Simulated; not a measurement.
**TeAs3: one candidate structure**

Where does TeAs3 go from the start given, A15 type (Pm-3n, No. 223)?

Computed with an electronic-structure code (DFT PBE, scalar-relativistic, plane waves, PAW, unless a step's input says otherwise).

## Step 1: Starting point

Symmetry: Pm-3n, No. 223, cubic system. Conventional cell: a = 5.824 Å, b = 5.824 Å, c = 5.824 Å, α = 90.00°, β = 90.00°, γ = 90.00°. Te (site symmetry m-3) is surrounded by 12 As at 3.26 Å. Around As (site symmetry -4m2) lie 2 As at 2.91 Å and 4 Te at 3.26 Å.

Structure file:

```
Te As
1.0
     5.82378    0.00000    0.00000
     0.00000    5.82378    0.00000
     0.00000    0.00000    5.82378
Te As
2 6
Direct
  0.00000 0.00000 0.00000
  0.50000 0.50000 0.50000
  0.00000 0.50000 0.25000
  0.00000 0.50000 0.75000
  0.25000 0.00000 0.50000
  0.75000 0.00000 0.50000
  0.50000 0.75000 0.00000
  0.50000 0.25000 0.00000
```

## Step 2: Probe: one point at the start

The input, input.yaml:

```yaml
crystal:
  lattice:
    - [5.8237780108, 0.0, 0.0]
    - [0.0, 5.8237780108, 0.0]
    - [0.0, 0.0, 5.8237780108]
  atoms:
    - { symbol: Te, position: [0.0, 0.0, 0.0] }
    - { symbol: Te, position: [0.5, 0.5, 0.5] }
    - { symbol: As, position: [0.0, 0.5, 0.25] }
    - { symbol: As, position: [0.0, 0.5, 0.75] }
    - { symbol: As, position: [0.25, 0.0, 0.5] }
    - { symbol: As, position: [0.75, 0.0, 0.5] }
    - { symbol: As, position: [0.5, 0.75, 0.0] }
    - { symbol: As, position: [0.5, 0.25, 0.0] }
basis:
  ecutwfc: 420
kpoints:
  mp_grid: { grid: [4, 4, 4] }
hamiltonian:
  xc: pbe
scf:
  occupations: { method: gaussian, width: 0.1 }
  lower_state_search: "off"
output:
  forces: true
  stress: true
  eigenvalues: true
```

The run is started by

```console
dft run input.yaml --threads 1 --pin off --max-ram 2560MiB --backend cpu --events-out ev --progress --plain --runs-dir out
```

The log of the run (excerpt; [...] marks lines left out):

```text
Warning: RAYON_NUM_THREADS=1 ignored (pool sized by the plan → 1); use --threads N
[...]
Pseudopotentials: kind: paw
Pseudopotential: Te, paw, valence charge 16, recommended cutoff 420 eV (normal), Te.paw
Pseudopotential: As, paw, valence charge 15, recommended cutoff 420 eV (normal), As.paw
Functional definition: PBE
[...]
Crystal: 8 atoms, lattice volume = 197.522 Å³
Basis set: ecut = 420 eV, 3887 PW (Γ), exchange–correlation on 80×80×80 points (8 copies of the dense FFT grid, shifted against one another)
Bands: 74, of which v1, the nominal top of the filled ones, is band 61 counted from 1 (60 counted from 0)
Symmetry: 48 space group operations
Space group: Pm-3n (ITA 223), of the structure as read, at distance tolerance 5.8e-5 Å
[...]
Entropy (-TS):   -0.047638 eV (-5.955 meV/atom)
Fermi energy:    9.857099 eV
[...]
--- Forces (eV/Å), atoms counted from 1 ---
  atom   1  Te     0.00000000     0.00000000     0.00000000
  atom   2  Te     0.00000000     0.00000000    -0.00000000
  atom   3  As     0.00000000     0.00000000     0.00000000
  atom   4  As     0.00000000     0.00000000     0.00000000
  atom   5  As    -0.00000000     0.00000000     0.00000000
  atom   6  As     0.00000000    -0.00000000     0.00000000
  atom   7  As    -0.00000000    -0.00000000     0.00000000
  atom   8  As     0.00000000     0.00000000     0.00000000
[...]
--- Stress (GPa, compression-positive) ---
       -6.589208       0.000000       0.000000
       -0.000000      -6.589208       0.000000
        0.000000       0.000000      -6.589208
  P = ⅓ Tr σ = -6.5892 GPa (-65.892 kbar)
--- Band table (eV; the first three rows and the last of 10) ---
[...]
```

Wall time 12 s (1 thread of Arm Neoverse V1, shared host); peak memory 0.45 GiB.

The probe gives pressure -6.6 GPa, largest force 0.00 eV/Å, gap on this mesh none (metal). With stress or forces this large, a rough relaxation on a coarse mesh goes ahead of the careful one.

## Step 3: A loose first relaxation

input.yaml: that of step 2 with these lines changed.

```diff
@@ -27 +27,6 @@
   eigenvalues: true
+relax:
+  adjacent_minimum: "off"
+  f_tol: 0.04
+  max_steps: 70
+  cell: { stress_tol: 0.4 }
```

The run is started by

```console
dft run input.yaml --threads 1 --pin off --max-ram 2560MiB --backend cpu --events-out ev --progress --plain --runs-dir out
```

The log of the run:

```text
Warning: RAYON_NUM_THREADS=1 ignored (pool sized by the plan → 1); use --threads N
Engine: dft, aarch64-unknown-linux-gnu
[... 4 set-up lines as earlier in the session ...]
  parameter kappa = 0.804
  parameter beta = 0.06672455060314922
  exchange = pbe_x(kappa = kappa, mu = beta*pi^2/3)
  correlation = pbe_c(beta = beta)
Crystal: 8 atoms, lattice volume = 197.522 Å³
Basis set: ecut = 420 eV, 3887 PW (Γ), exchange–correlation on 80×80×80 points (8 copies of the dense FFT grid, shifted against one another)
Bands: 74, of which v1, the nominal top of the filled ones, is band 61 counted from 1 (60 counted from 0)
[... 2 set-up lines as earlier in the session ...]
k-points: 10 of 64
Non-local potential: Te, projectors of the file, l = 0: 2, l = 1: 2, l = 2: 2, l = 3: 2
Non-local potential: As, projectors of the file, l = 0: 2, l = 1: 2, l = 2: 3, l = 3: 1
PAW form: soft (Blöchl's): semilocal exchange-correlation on the pseudo side does not see the compensation charge
PAW one-centre angular grid: Te, 590 points (default); XC on 64 Gauss nodes
PAW one-centre angular grid: As, 590 points (default); XC on 64 Gauss nodes
Initial density: superposition of atomic densities (neutral atoms: chi_scale 0, normalization atom), corrected by the library's trained network
Initial wavefunctions: pseudopotential atomic-orbital guess
Functional: x = pbe(κ = 0.804, μ = 0.2195149727645171), c = pbe(β = 0.06672455060314922)
SCF iter   1: F=—  HF=-43091.002249 eV  |F-HF|=—  |Δ(HF+E_count)|=         —  Δρ=2.00e-3  dr2=8.11e-3  ethr=1.77e-3  ⟨swp⟩=8.2  Hψ=2914  notcnv=0
preconditioner: auto → Kerker (q_TF=auto, 2.518 Å⁻¹)  [metal: Δε(μ)=0.038 eV  Ē_g=8.064 eV  σ=0.100 eV  W_gap=0.21  n_scr=56 (ndim 8)  ℏωp=17.1 eV  f_vac=0.000  D(μ)=9.62/eV (n_scr^D=80)]
SCF iter   2: F=—  HF=-43090.998747 eV  |F-HF|=—  |Δ(HF+E_count)|=   3.50e-3  Δρ=1.22e-3  dr2=3.37e-3  ethr=6.65e-6  ⟨swp⟩=2.9  Hψ=1555  notcnv=0
SCF iter   3: F=—  HF=-43090.998593 eV  |F-HF|=—  |Δ(HF+E_count)|=   1.54e-4  Δρ=3.00e-4  dr2=1.89e-4  ethr=2.76e-6  ⟨swp⟩=2.0  Hψ=1225  notcnv=0
SCF iter   4: F=—  HF=-43090.998213 eV  |F-HF|=—  |Δ(HF+E_count)|=   3.80e-4  Δρ=1.34e-4  dr2=3.05e-5  ethr=1.55e-7  ⟨swp⟩=2.0  Hψ=1226  notcnv=0
SCF iter   5: F=—  HF=-43090.998231 eV  |F-HF|=—  |Δ(HF+E_count)|=   1.80e-5  Δρ=4.33e-5  dr2=2.81e-6  ethr=2.50e-8  ⟨swp⟩=2.0  Hψ=1326  notcnv=0
SCF iter   6: F=—  HF=-43090.998232 eV  |F-HF|=—  |Δ(HF+E_count)|=   5.56e-7  Δρ=1.55e-5  dr2=5.45e-7  ethr=2.31e-9  ⟨swp⟩=2.0  Hψ=860  notcnv=0
SCF iter   7: F=-43090.998232 eV  HF=-43090.998232 eV  |F-HF|=8.44e-10  |Δ(HF+E_count)|=   4.17e-7  Δρ=4.11e-6  dr2=3.05e-8  ethr=8.20e-11  ⟨swp⟩=8.3  Hψ=3571  notcnv=0
SCF 1 converged in 7 iterations: F = -43090.998232 eV  dr2 = 3.05e-8
relax step   1: F+E_penalty+E_count = -43090.99823150 eV  Δ(F+E_penalty+E_count) = +0.000e0 eV  max|allowed force component| = 2.078e-18 eV/Å  Δτ_max = 0.0000 Å  P = -6.589 GPa  Ω = 197.522 Å³  (7 SCF iters, dr2 threshold 1.00e-7 eV, accepted)
Crystal: 8 atoms, lattice volume = 170.019 Å³
Basis set: ecut = 420 eV, 3287 PW (Γ), exchange–correlation on 80×80×80 points (8 copies of the dense FFT grid, shifted against one another)
Initial density: handed on by an earlier stage of this run
Initial wavefunctions: those handed on with the density
iter 1 solved again at ethr=3.36e-5 eV; its pass at ethr=3.10e-3 eV (dr2=4.09e-2 eV) is discarded
SCF iter   1: F=—  HF=-43091.545390 eV  |F-HF|=—  |Δ(HF+E_count)|=         —  Δρ=3.13e-3  dr2=4.14e-2  ethr=3.36e-5  ⟨swp⟩=2.0  Hψ=3555  notcnv=0
preconditioner: auto → Kerker (q_TF=auto, 2.581 Å⁻¹)  [metal: Δε(μ)=0.066 eV  Ē_g=8.817 eV  σ=0.100 eV  W_gap=0.34  n_scr=56 (ndim 8)  ℏωp=18.5 eV  f_vac=0.000  D(μ)=6.09/eV (n_scr^D=56)]
SCF iter   2: F=—  HF=-43091.538528 eV  |F-HF|=—  |Δ(HF+E_count)|=   6.86e-3  Δρ=1.72e-3  dr2=1.21e-2  ethr=3.36e-5  ⟨swp⟩=1.1  Hψ=741  notcnv=0
SCF iter   3: F=—  HF=-43091.536091 eV  |F-HF|=—  |Δ(HF+E_count)|=   2.44e-3  Δρ=3.92e-4  dr2=3.84e-4  ethr=9.94e-6  ⟨swp⟩=2.1  Hψ=908  notcnv=0
SCF iter   4: F=—  HF=-43091.535920 eV  |F-HF|=—  |Δ(HF+E_count)|=   1.71e-4  Δρ=1.84e-4  dr2=2.58e-5  ethr=3.15e-7  ⟨swp⟩=2.0  Hψ=1257  notcnv=0
SCF iter   5: F=—  HF=-43091.535929 eV  |F-HF|=—  |Δ(HF+E_count)|=   8.57e-6  Δρ=2.47e-5  dr2=1.12e-6  ethr=2.11e-8  ⟨swp⟩=2.6  Hψ=1156  notcnv=0
SCF iter   6: F=-43091.535929 eV  HF=-43091.535929 eV  |F-HF|=1.39e-8  |Δ(HF+E_count)|=   9.11e-8  Δρ=6.86e-6  dr2=8.01e-8  ethr=6.56e-10  ⟨swp⟩=7.8  Hψ=2854  notcnv=0
SCF 2 converged in 6 iterations: F = -43091.535929 eV  dr2 = 8.01e-8
relax step   2: F+E_penalty+E_count = -43091.53592890 eV  Δ(F+E_penalty+E_count) = -5.377e-1 eV  max|allowed force component| = 4.680e-18 eV/Å  Δτ_max = 0.0000 Å  P = +1.568 GPa  Ω = 170.019 Å³  energy of the carried Pulay correction = +4.580e-3 eV  (6 SCF iters, dr2 threshold 8.00e-7 eV, accepted)
Crystal: 8 atoms, lattice volume = 174.693 Å³
Basis set: ecut = 420 eV, 3407 PW (Γ), exchange–correlation on 80×80×80 points (8 copies of the dense FFT grid, shifted against one another)
iter 1 solved again at ethr=1.27e-6 eV; its pass at ethr=3.10e-3 eV (dr2=1.54e-3 eV) is discarded
SCF iter   1: F=—  HF=-43091.552160 eV  |F-HF|=—  |Δ(HF+E_count)|=         —  Δρ=6.10e-4  dr2=1.63e-3  ethr=1.27e-6  ⟨swp⟩=2.0  Hψ=3445  notcnv=0
preconditioner: auto → Kerker (q_TF=auto, 2.570 Å⁻¹)  [metal: Δε(μ)=0.074 eV  Ē_g=8.681 eV  σ=0.100 eV  W_gap=0.36  n_scr=56 (ndim 8)  ℏωp=18.2 eV  f_vac=0.000  D(μ)=6.72/eV (n_scr^D=56)]
SCF iter   2: F=—  HF=-43091.551901 eV  |F-HF|=—  |Δ(HF+E_count)|=   2.59e-4  Δρ=3.30e-4  dr2=4.57e-4  ethr=1.27e-6  ⟨swp⟩=1.1  Hψ=741  notcnv=0
SCF iter   3: F=—  HF=-43091.551871 eV  |F-HF|=—  |Δ(HF+E_count)|=   2.99e-5  Δρ=7.99e-5  dr2=1.69e-5  ethr=3.74e-7  ⟨swp⟩=2.1  Hψ=902  notcnv=0
SCF iter   4: F=—  HF=-43091.551864 eV  |F-HF|=—  |Δ(HF+E_count)|=   7.26e-6  Δρ=3.67e-5  dr2=1.10e-6  ethr=1.38e-8  ⟨swp⟩=2.0  Hψ=1257  notcnv=0
SCF iter   5: F=-43091.551864 eV  HF=-43091.551864 eV  |F-HF|=8.85e-9  |Δ(HF+E_count)|=   4.59e-7  Δρ=5.02e-6  dr2=4.81e-8  ethr=6.56e-10  ⟨swp⟩=6.6  Hψ=2847  notcnv=0
SCF 3 converged in 5 iterations: F = -43091.551864 eV  dr2 = 4.81e-8
relax step   3: F+E_penalty+E_count = -43091.55186415 eV  Δ(F+E_penalty+E_count) = -1.594e-2 eV  max|allowed force component| = 2.349e-18 eV/Å  Δτ_max = 0.0000 Å  P = -0.369 GPa  Ω = 174.693 Å³  energy of the carried Pulay correction = +3.754e-3 eV  (5 SCF iters, dr2 threshold 8.00e-7 eV, accepted)
Initial wavefunctions: pseudopotential atomic-orbital guess (no wavefunctions were taken with the density)
iter 1 solved again at ethr=5.43e-8 eV; its pass at ethr=3.10e-3 eV (dr2=6.62e-5 eV) is discarded
SCF iter   1: F=—  HF=-43091.548503 eV  |F-HF|=—  |Δ(HF+E_count)|=         —  Δρ=8.04e-5  dr2=2.34e-6  ethr=5.43e-8  ⟨swp⟩=3.2  Hψ=4708  notcnv=0
preconditioner: auto → Kerker (q_TF=auto, 2.570 Å⁻¹)  [metal: Δε(μ)=0.070 eV  Ē_g=8.680 eV  σ=0.100 eV  W_gap=0.35  n_scr=56 (ndim 8)  ℏωp=18.2 eV  f_vac=0.000  D(μ)=6.73/eV (n_scr^D=56)]
SCF iter   2: F=—  HF=-43091.548558 eV  |F-HF|=—  |Δ(HF+E_count)|=   5.56e-5  Δρ=5.02e-5  dr2=1.56e-6  ethr=1.92e-9  ⟨swp⟩=2.0  Hψ=1356  notcnv=0
SCF iter   3: F=—  HF=-43091.548559 eV  |F-HF|=—  |Δ(HF+E_count)|=   1.07e-6  Δρ=2.04e-5  dr2=3.34e-7  ethr=1.28e-9  ⟨swp⟩=2.1  Hψ=1348  notcnv=0
SCF iter   4: F=—  HF=-43091.548559 eV  |F-HF|=—  |Δ(HF+E_count)|=   1.63e-9  Δρ=3.87e-6  dr2=2.25e-8  ethr=2.74e-10  ⟨swp⟩=3.0  Hψ=1279  notcnv=0
SCF iter   5: F=-43091.548559 eV  HF=-43091.548559 eV  |F-HF|=2.26e-10  |Δ(HF+E_count)|=   1.22e-8  Δρ=9.95e-7  dr2=1.50e-9  ethr=4.20e-12  ⟨swp⟩=7.1  Hψ=2735  notcnv=0
SCF 4 converged in 5 iterations: F = -43091.548559 eV  dr2 = 1.50e-9
relax step   4: F+E_penalty+E_count = -43091.54855940 eV  Δ(F+E_penalty+E_count) = +3.305e-3 eV  max|allowed force component| = 2.801e-18 eV/Å  Δτ_max = 0.0000 Å  P = -0.376 GPa  Ω = 174.693 Å³  stress off target by 3.76e-1 GPa  SCF on the basis re-selected at this cell (its energy is not comparable with the rows above)  (5 SCF iters)
basis re-selected at this cell: Δ(F+E_penalty+E_count) = +3.305e-3 eV, ΔP = -0.006 GPa vs the last step (what re-selecting the basis moved, of the pressure what is left beyond the Pulay correction that the steps carried, after the strain that the cell walked since its last selection, with what the two solves' SCF thresholds leave and, on support functions, any second-order correction that the steps lacked; it is no measure of the basis error at this ecutwfc). This SCF's stress stands 3.76e-1 GPa from its target on what of the cell is left free (relax.cell.stress_tol is 4.00e-1 GPa) and its largest allowed force component is 2.80e-18 eV/Å (relax.f_tol is 4.00e-2 eV/Å): within both
SCF converged after 5 iterations
Free energy (F): -43091.548559 eV
Harris-Foulkes:  -43091.548559 eV  (|F-HF|=2.26e-10)
Internal energy: -43091.514922 eV  (E = F + TS)
E sigma→0 (E₀):  -43091.531741 eV
Entropy (-TS):   -0.033637 eV (-4.205 meV/atom)
Fermi energy:    11.760328 eV
--- Per-component energies (eV) ---
  E_band       = -1735.404220
  E_kinetic    = 969.650300
  E_local      = -11072.995291  (includes V_loc(G=0)·N_el)
  E_nonlocal   = -4648.340525
  E_hartree    = 6525.980649
  E_xc         = -722.170289
  E_vxc        = -681.068908  (∫ρ·V_xc dr)
  E_paw        = -20327.555586  (= ΣΔE_a)
  E_vpaw       = 645.383688  (= ΣTr[D̂ρ^β])
  E_aug_tail   = -0.000356  (compensation charges beyond the density's cutoff)
  E_ewald      = -13816.083825
  E_smearing   = -0.033637  (= −TS)
  E_closure    = 0.000000  (closes the sum)
  Σ components = -43091.548559   (vs F -43091.548559, Δ=0.00e0)
--- Forces (eV/Å), atoms counted from 1 ---
  atom   1  Te     0.00000000    -0.00000000     0.00000000
  atom   2  Te     0.00000000     0.00000000    -0.00000000
  atom   3  As    -0.00000000     0.00000000     0.00000000
  atom   4  As     0.00000000     0.00000000    -0.00000000
  atom   5  As     0.00000000     0.00000000    -0.00000000
  atom   6  As    -0.00000000    -0.00000000     0.00000000
  atom   7  As    -0.00000000     0.00000000    -0.00000000
  atom   8  As     0.00000000    -0.00000000    -0.00000000
  max |Σ_I F_I| component: 1.59e-18 eV/Å
--- Stress (GPa, compression-positive) ---
       -0.375552       0.000000      -0.000000
        0.000000      -0.375552       0.000000
       -0.000000       0.000000      -0.375552
  P = ⅓ Tr σ = -0.3756 GPa (-3.756 kbar)
--- Band table (eV; the first three rows and the last of 10) ---
  k-point 0: bands = ["-25.9945", "-25.9945", "-25.9944", "-25.9944", "-25.9919", "-25.9919", "-25.9919", "-25.9915", "-25.9915", "-25.9915", "-24.3583", "-24.3567", "-24.3567", "-24.3405", "-24.3387", "-24.3387", "-24.3387", "-24.3379", "-24.3379", "-24.3370", "-24.3370", "-24.3370", "-24.3370", "-24.3366", "-24.3366", "-24.3366", "-24.3312", "-24.3312", "-24.3312", "-24.3312", "-24.3312", "-24.3146", "-24.3146", "-24.3146", "-24.3143", "-24.3143", "-24.3143", "-24.2892", "-24.2892", "-24.2892", "-2.8847", "-0.0611", "0.5581", "0.5581", "2.3015", "2.3015", "2.3015", "2.6117", "6.4965", "6.4965", "6.4965", "7.0232", "7.0232", "7.9327", "7.9327", "7.9327", "9.3964", "9.9304", "9.9304", "9.9304", "12.3960", "12.3960", "12.3960", "12.7056", "12.7056", "12.7056", "14.6528", "14.6528", "14.6528", "17.4914", "17.4914", "17.4914", "17.7832", "19.9320"]
  k-point 1: bands = ["-25.9945", "-25.9944", "-25.9944", "-25.9944", "-25.9918", "-25.9918", "-25.9918", "-25.9916", "-25.9916", "-25.9915", "-24.3577", "-24.3569", "-24.3473", "-24.3397", "-24.3396", "-24.3388", "-24.3379", "-24.3379", "-24.3377", "-24.3375", "-24.3375", "-24.3369", "-24.3368", "-24.3352", "-24.3349", "-24.3349", "-24.3316", "-24.3314", "-24.3314", "-24.3301", "-24.3301", "-24.3175", "-24.3175", "-24.3146", "-24.3146", "-24.3146", "-24.3143", "-24.2992", "-24.2892", "-24.2892", "-2.6125", "-0.6556", "0.4770", "0.7624", "2.1843", "2.3463", "2.4027", "2.4027", "6.2241", "6.2241", "6.7084", "6.7542", "7.5517", "7.5517", "7.8248", "9.4664", "9.6104", "10.1749", "10.6116", "10.6116", "11.6631", "11.6631", "11.8287", "12.4084", "13.2596", "14.2154", "14.2154", "14.7514", "14.7514", "15.4178", "17.3065", "17.3065", "18.5170", "18.8015"]
  k-point 2: bands = ["-25.9945", "-25.9945", "-25.9944", "-25.9944", "-25.9918", "-25.9918", "-25.9917", "-25.9917", "-25.9917", "-25.9917", "-24.3573", "-24.3573", "-24.3398", "-24.3398", "-24.3382", "-24.3382", "-24.3379", "-24.3379", "-24.3372", "-24.3372", "-24.3365", "-24.3365", "-24.3341", "-24.3341", "-24.3328", "-24.3328", "-24.3318", "-24.3318", "-24.3249", "-24.3249", "-24.3241", "-24.3241", "-24.3232", "-24.3232", "-24.3147", "-24.3147", "-24.3144", "-24.3144", "-24.2891", "-24.2891", "-1.8200", "-1.8200", "0.9451", "0.9451", "1.7886", "1.7886", "2.5179", "2.5179", "5.8584", "5.8584", "7.1210", "7.1210", "7.5410", "7.5410", "9.1205", "9.1205", "10.1557", "10.1557", "10.8698", "10.8698", "11.7806", "11.7806", "12.4238", "12.4238", "12.9088", "12.9088", "14.4800", "14.4800", "15.1217", "15.1217", "17.0679", "17.0679", "18.6748", "18.6748"]
  k-point 9: bands = ["-25.9944", "-25.9944", "-25.9944", "-25.9944", "-25.9918", "-25.9918", "-25.9918", "-25.9918", "-25.9918", "-25.9918", "-24.3386", "-24.3386", "-24.3386", "-24.3386", "-24.3386", "-24.3386", "-24.3342", "-24.3342", "-24.3342", "-24.3342", "-24.3342", "-24.3342", "-24.3260", "-24.3260", "-24.3260", "-24.3260", "-24.3247", "-24.3247", "-24.3247", "-24.3247", "-24.3247", "-24.3247", "-24.3235", "-24.3235", "-24.3227", "-24.3227", "-24.3227", "-24.3227", "-24.3227", "-24.3227", "-0.3415", "-0.3415", "0.5176", "0.5176", "0.5176", "0.5176", "0.5176", "0.5176", "8.9632", "8.9632", "8.9632", "8.9632", "8.9632", "8.9632", "10.0933", "10.0933", "11.6704", "11.6704", "11.6704", "11.6704", "11.6738", "11.6738", "11.6738", "11.6738", "11.6738", "11.6738", "12.2013", "12.2013", "12.2013", "12.2013", "12.2013", "12.2013", "20.5276", "20.5276"]
--- Relaxed structure (3 steps of the walk, 3 accepted, 1 SCFs on fresh bases) ---
  F+E_penalty+E_count = -43091.54855940 eV   max|allowed force component| = 2.801e-18 eV/Å   (the final SCF, on the basis selected at the relaxed cell)
  cell:  # Å, volume = 174.6931 Å³
    - [5.590173336200668, -3.2098832406453926e-33, 1.0271626370065257e-33]
    - [-3.2098832406453926e-33, 5.590173336200668, -5.135813185032629e-34]
    - [-2.5679065925163143e-34, -5.135813185032629e-34, 5.590173336200668]
  atoms:
    - { symbol: Te, position: [3.195122428698211e-35, -9.128728992519813e-36, -2.066882036042221e-35] }
    - { symbol: Te, position: [0.49999999999999994, 0.49999999999999994, 0.49999999999999994] }
    - { symbol: As, position: [2.3596970526131645e-34, 0.49999999999999994, 0.24999999999999997] }
    - { symbol: As, position: [2.6352813240854607e-34, 0.49999999999999994, 0.75] }
    - { symbol: As, position: [0.24999999999999997, -1.803354576446838e-34, 0.49999999999999994] }
    - { symbol: As, position: [0.75, -2.850574808041564e-34, 0.49999999999999994] }
    - { symbol: As, position: [0.49999999999999994, 0.75, -1.51571349309763e-35] }
    - { symbol: As, position: [0.49999999999999994, 0.24999999999999997, 1.3779213573614748e-36] }
```

It took 40 s on 1 thread of Arm Neoverse V1, shared host; peak memory 0.47 GiB.

Step by step:

```
step  E - E(step 1) (eV/cell)  largest force component (eV/Å)  pressure (GPa)  volume (Å³)
   1                   0.0000                          0.0000           -6.59       197.52
   2                  -0.5377                          0.0000            1.57       170.02
   3                  -0.5536                          0.0000           -0.37       174.69
   4                  -0.5503                          0.0000           -0.38       174.69
```

Step 1 is the start. Step 4 repeats the geometry before it on a plane-wave basis chosen anew for that cell, so its energy need not be comparable with the rows above.

|  | before | after | change |
| --- | --- | --- | --- |
| a (Å) | 5.824 | 5.590 | -4.0 % |
| b (Å) | 5.824 | 5.590 | -4.0 % |
| c (Å) | 5.824 | 5.590 | -4.0 % |
| volume (Å³/atom) | 24.69 | 21.84 | -11.6 % |
| shortest distance (Å) | 2.912 | 2.795 | -4.0 % |
| space group (0.01 Å) | Pm-3n | Pm-3n | same |

Forces and stress were held to the start's 48 operations: a distortion of lower symmetry was not tested.

(Part 1 of 3 ends here.)
